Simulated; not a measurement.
# Sc3Ru: a trial structure relaxed, part 2 of 2

The task: take a trial cell of Sc3Ru to zero force and stress.

DFT PBE, scalar-relativistic, plane waves, PAW. Earlier steps stand in the parts before.

### 5 Full relaxation

The end of the coarse run is made exact in the group found at a tolerance of 0.06 Å and reduced to its primitive cell.

input.yaml

```yaml
crystal:
  lattice:
    - [5.0799840919, 0.0, 0.0]
    - [0.0, 5.0799840919, 0.0]
    - [0.0, 0.0, 3.3864484661]
  atoms:
    - { symbol: Sc, position: [0.5, 0.0, 0.5] }
    - { symbol: Sc, position: [0.0, 0.5, 0.5] }
    - { symbol: Sc, position: [0.5, 0.5, 0.0] }
    - { symbol: Ru, position: [0.0, 0.0, 0.5] }
basis:
  ecutwfc: 420
kpoints:
  mp_grid: { grid: [10, 10, 14] }
hamiltonian:
  xc: pbe
scf:
  occupations: { method: gaussian, width: 0.1 }
output:
  forces: true
  stress: true
  eigenvalues: true
  write_density: true
  write_potential: true
  elf: true
  volumetric_format: npy
relax:
  adjacent_minimum: "off"
  f_tol: 0.01
  max_steps: 80
  cell: { stress_tol: 0.05 }
```

On the command line:

```bash
> dft run input.yaml --threads 1 --pin off --max-ram 2560MiB --backend cpu --events-out ev --progress --plain --runs-dir out
```

Standard output, cut to the lines that bear on the results:

```text
Warning: RAYON_NUM_THREADS=1 ignored (pool sized by the plan → 1); use --threads N
[...]
Pseudopotentials: kind: paw
Pseudopotential: Sc, paw, valence charge 11, recommended cutoff 420 eV (normal), Sc.paw
Pseudopotential: Ru, paw, valence charge 16, recommended cutoff 420 eV (normal), Ru.paw
Functional definition: PBE
[...]
Crystal: 4 atoms, lattice volume = 87.391 Å³
Basis set: ecut = 420 eV, 1691 PW (Γ), exchange–correlation on 72×72×48 points (8 copies of the dense FFT grid, shifted against one another)
Bands: 30, of which v1, the nominal top of the filled ones, is band 25 counted from 1 (24 counted from 0)
Symmetry: 16 space group operations
Space group: P4/mmm (ITA 123), of the structure as read, at distance tolerance 4.4e-5 Å
k-points: 168 of 1400
[...]
SCF iter   1: F=—  HF=-12285.042732 eV  |F-HF|=—  |Δ(HF+E_count)|=         —  Δρ=1.70e-2  dr2=4.38e-1  ethr=1.77e-3  ⟨swp⟩=3.7  Hψ=16391  notcnv=0
[...]
  atom   1  Sc    -0.00000000    -0.00000000     0.00000000
  atom   2  Sc     0.00000000     0.00000000     0.00000000
  atom   3  Sc     0.00000000     0.00000000     0.00000000
  atom   4  Ru     0.00000000    -0.00000000     0.00000000
[...]
--- Stress (GPa, compression-positive) ---
        0.021858       0.000000       0.000000
        0.000000       0.021858       0.000000
        0.000000       0.000000       0.044836
  P = ⅓ Tr σ = 0.0295 GPa (0.295 kbar)
--- Band table (eV; the first three rows and the last of 168) ---
[...]
--- Relaxed structure (1 steps of the walk, 1 accepted, 1 SCFs on fresh bases) ---
  F+E_penalty+E_count = -12285.00380325 eV   max|allowed force component| = 4.418e-29 eV/Å   (the final SCF, on the basis selected at the relaxed cell)
  cell:  # Å, volume = 87.3915 Å³
    - [5.0799840919, 0.0, 0.0]
    - [0.0, 5.0799840919, 0.0]
    - [0.0, 0.0, 3.3864484661]
  atoms:
    - { symbol: Sc, position: [0.5, 0.0, 0.5] }
    - { symbol: Sc, position: [0.0, 0.5, 0.5] }
    - { symbol: Sc, position: [0.5, 0.5, 0.0] }
    - { symbol: Ru, position: [0.0, 0.0, 0.5] }
```

It took 48 s on 1 thread of Intel Xeon at 2.70GHz, shared host; peak memory 0.63 GiB.

Step by step:

```csv
step,E - E(step 1) (eV/cell),largest force component (eV/Å),pressure (GPa),volume (Å³)
1,0.0000,0.0000,0.03,87.39
2,0.0000,0.0000,0.03,87.39
```

Step 1 is the start. Step 2 repeats the geometry before it on a plane-wave basis chosen anew for that cell, so its energy need not be comparable with the rows above.

|  | before | after | change |
| --- | --- | --- | --- |
| a (Å) | 5.080 | 5.080 | 0.0 % |
| b (Å) | 5.080 | 5.080 | 0.0 % |
| c (Å) | 3.386 | 3.386 | 0.0 % |
| volume (Å³/atom) | 21.85 | 21.85 | 0.0 % |
| shortest distance (Å) | 2.540 | 2.540 | 0.0 % |
| space group (0.01 Å) | P4/mmm | P4/mmm | same |

Forces and stress were held to the start's 16 operations: a distortion of lower symmetry was not tested.

Density in a lattice plane of the grid's cell (edges 5.08 and 5.08 Å, at 0.500 of the third edge), which holds Sc and Ru.

Ten even steps from ' ' (0.14 e/Å³) to '@' (10.12 e/Å³):
```
@@%%**--..        ::==******==::        ..--**%%
**++--..            ::--==--::            ..--++
::....                ......                ....
                                                
                                                
                                                
....                                          ..
==--::                                      ::--
****==::                                  ::==**
####++::                                  ::++##
****==::                                  ::==**
==--::                                      ::--
....                                          ..
                                                
                                                
                                                
::....                ......                ....
**++--..            ::--==--::            ..--++
@@%%**--..        ::==******==::        ..--**%%
@@@@##==..        ::++######++::        ..==##@@
```
Columns run along the first of these edges and rows up along the second, over one cell in 24 and 20 even steps from the bottom left corner. Atoms in the plane (fractional): Sc at (0.50, 0.00), Sc at (0.00, 0.50), Ru at (0.00, 0.00).

ELF in the same plane.

Values, 12 rows by 12 columns:
```
0.64 0.60 0.38 0.25 0.26 0.70 0.63 0.70 0.26 0.25 0.38 0.60
0.55 0.38 0.28 0.30 0.12 0.29 0.50 0.29 0.12 0.30 0.28 0.38
0.26 0.25 0.30 0.43 0.37 0.25 0.22 0.25 0.37 0.43 0.30 0.25
0.43 0.26 0.12 0.37 0.61 0.61 0.58 0.61 0.61 0.37 0.12 0.26
0.62 0.70 0.29 0.25 0.61 0.61 0.57 0.61 0.61 0.25 0.29 0.70
0.03 0.63 0.50 0.22 0.58 0.57 0.50 0.57 0.58 0.22 0.50 0.63
0.62 0.70 0.29 0.25 0.61 0.61 0.57 0.61 0.61 0.25 0.29 0.70
0.43 0.26 0.12 0.37 0.61 0.61 0.58 0.61 0.61 0.37 0.12 0.26
0.26 0.25 0.30 0.43 0.37 0.25 0.22 0.25 0.37 0.43 0.30 0.25
0.55 0.38 0.28 0.30 0.12 0.29 0.50 0.29 0.12 0.30 0.28 0.38
0.64 0.60 0.38 0.25 0.26 0.70 0.63 0.70 0.26 0.25 0.38 0.60
0.21 0.64 0.55 0.26 0.43 0.62 0.03 0.62 0.43 0.26 0.55 0.64
```
Columns run along the first of these edges and rows up along the second, over one cell in 12 and 12 even steps from the bottom left corner. Atoms in the plane (fractional): Sc at (0.50, 0.00), Sc at (0.00, 0.50), Ru at (0.00, 0.00).

Both are smooth fields of the valence electrons: close to the nuclei they are not physical.

The highest ELF values outside the cores: 0.66 between the atoms, 1.8 Å from Sc.

### 6 Summary of results

What follows sums up all 2 parts. Changes of volume or cell count from the first structure of part 1.

```
                              quantity                                                                      value
symmetry at the end (tolerance 0.05 Å)                                               space group P4/mmm (No. 123)
                     conventional cell  a = 5.080 Å, b = 5.080 Å, c = 3.386 Å, α = 90.00°, β = 90.00°, γ = 90.00°
                                volume                                                              21.85 Å³/atom
              energy over the elements                                                              +0.28 eV/atom
                       gap on the mesh                                                               none (metal)
```

In words: The space group P4/mmm (No. 123) is kept, and the volume per atom grows by 19.9 % from the first guess. With a positive formation energy it can't be a ground state. No finished test with a distortion of lower symmetry is shown, so the end may be a saddle point. Other magnetic orders were not searched.
